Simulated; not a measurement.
A run of the program is set up as follows.

File input.yaml:

```yaml
crystal:
  lattice:
    - [0.0, 2.77452, 2.77452]
    - [2.77452, 0.0, 2.77452]
    - [2.77452, 2.77452, 0.0]
  atoms:
    - { symbol: Yb, position: [0.5, 0.5, 0.5], spin: 1.0 }
    - { symbol: Ru, position: [0.0, 0.0, 0.0], spin: 1.0 }
hamiltonian:
  xc: pbe
  pseudopotentials: { kind: paw }
magnetization:
  spin_polarized: true
kpoints:
  mp_grid: { grid: [6, 6, 6] }
  band_path:
    path:
      - [[0.0, 0.0, 0.0], [0.5, 0.0, 0.5], [0.5, 0.25, 0.75], [0.375, 0.375, 0.75], [0.0, 0.0, 0.0], [0.5, 0.5, 0.5], [0.625, 0.25, 0.625], [0.5, 0.25, 0.75], [0.5, 0.5, 0.5], [0.375, 0.375, 0.75]]
      - [[0.625, 0.25, 0.625], [0.5, 0.0, 0.5]]
    npoints: 14
scf:
  occupations: { method: fermi_dirac, width: 0.05 }
  n_extra_bands: 6
output:
  forces: true
  stress: true
  eigenvalues: true
  fatbands: true
```

Potentials or basis: built-in PAW.

Run with:

```console
$ dft run input.yaml --threads 2 --pin off --max-ram 5632MiB --backend cpu --events-out ev --progress --plain --runs-dir out
```

Task: What does it give for the net moment?

Result: 0.95 μB per cell.

Task: Estimate the pressure.

Result: 0.6 GPa.

Task: What does it give for the band gap on the k mesh?

Result: None (metal or under the smearing width).

Levels at the corners of the path, in eV from the Fermi level:
Spin up:
```tsv
point	band 18	band 19	band 20	band 21	band 22	band 23	band 24	band 25
Γ	-0.67	-0.67	-0.67	-0.67	6.19	6.19	6.19	8.59
X	-0.58	-0.58	-0.38	-0.38	1.26	5.29	6.17	6.17
W	-0.64	-0.61	-0.34	0.24	2.70	2.88	2.88	7.03
K	-0.55	-0.51	-0.34	-0.33	2.07	2.90	4.52	6.22
Γ	-0.67	-0.67	-0.67	-0.67	6.19	6.19	6.19	8.59
L	-0.36	-0.36	0.06	0.06	1.52	2.71	2.71	6.20
U	-0.55	-0.51	-0.34	-0.33	2.07	2.90	4.52	6.22
W	-0.64	-0.61	-0.34	0.24	2.70	2.88	2.88	7.03
L	-0.36	-0.36	0.06	0.06	1.52	2.71	2.71	6.20
K	-0.55	-0.51	-0.34	-0.33	2.07	2.90	4.52	6.22
U	-0.55	-0.51	-0.34	-0.33	2.07	2.90	4.52	6.22
X	-0.58	-0.58	-0.38	-0.38	1.26	5.29	6.17	6.17
```
Spin down:
```tsv
point	band 17	band 18	band 19	band 20	band 21	band 22
Γ	-0.54	-0.53	-0.41	-0.41	-0.41	6.36
X	-0.47	-0.43	-0.39	0.23	0.23	1.26
W	-0.44	-0.40	-0.40	0.25	0.45	2.75
K	-0.44	-0.31	-0.27	-0.19	0.18	2.26
Γ	-0.54	-0.53	-0.41	-0.41	-0.41	6.36
L	-0.40	-0.03	-0.03	0.45	0.45	1.88
U	-0.44	-0.31	-0.27	-0.19	0.18	2.26
W	-0.44	-0.40	-0.40	0.25	0.45	2.75
L	-0.40	-0.03	-0.03	0.45	0.45	1.88
K	-0.44	-0.31	-0.27	-0.19	0.18	2.26
U	-0.44	-0.31	-0.27	-0.19	0.18	2.26
X	-0.47	-0.43	-0.39	0.23	0.23	1.26
```

Caveat: spin-orbit coupling is left out, which moves the levels of the heavy elements; without U or exact exchange the f levels are misplaced, which can close gaps and shift moments and volumes. The state reached can hang on the start; a lower one may exist.

The PBE band structure behind this (2 atoms in its input) took 6.3 s (wall time) on 2 threads of Arm Neoverse V2, with a peak memory of 0.41 GiB. The host was shared, and the program was a development build.
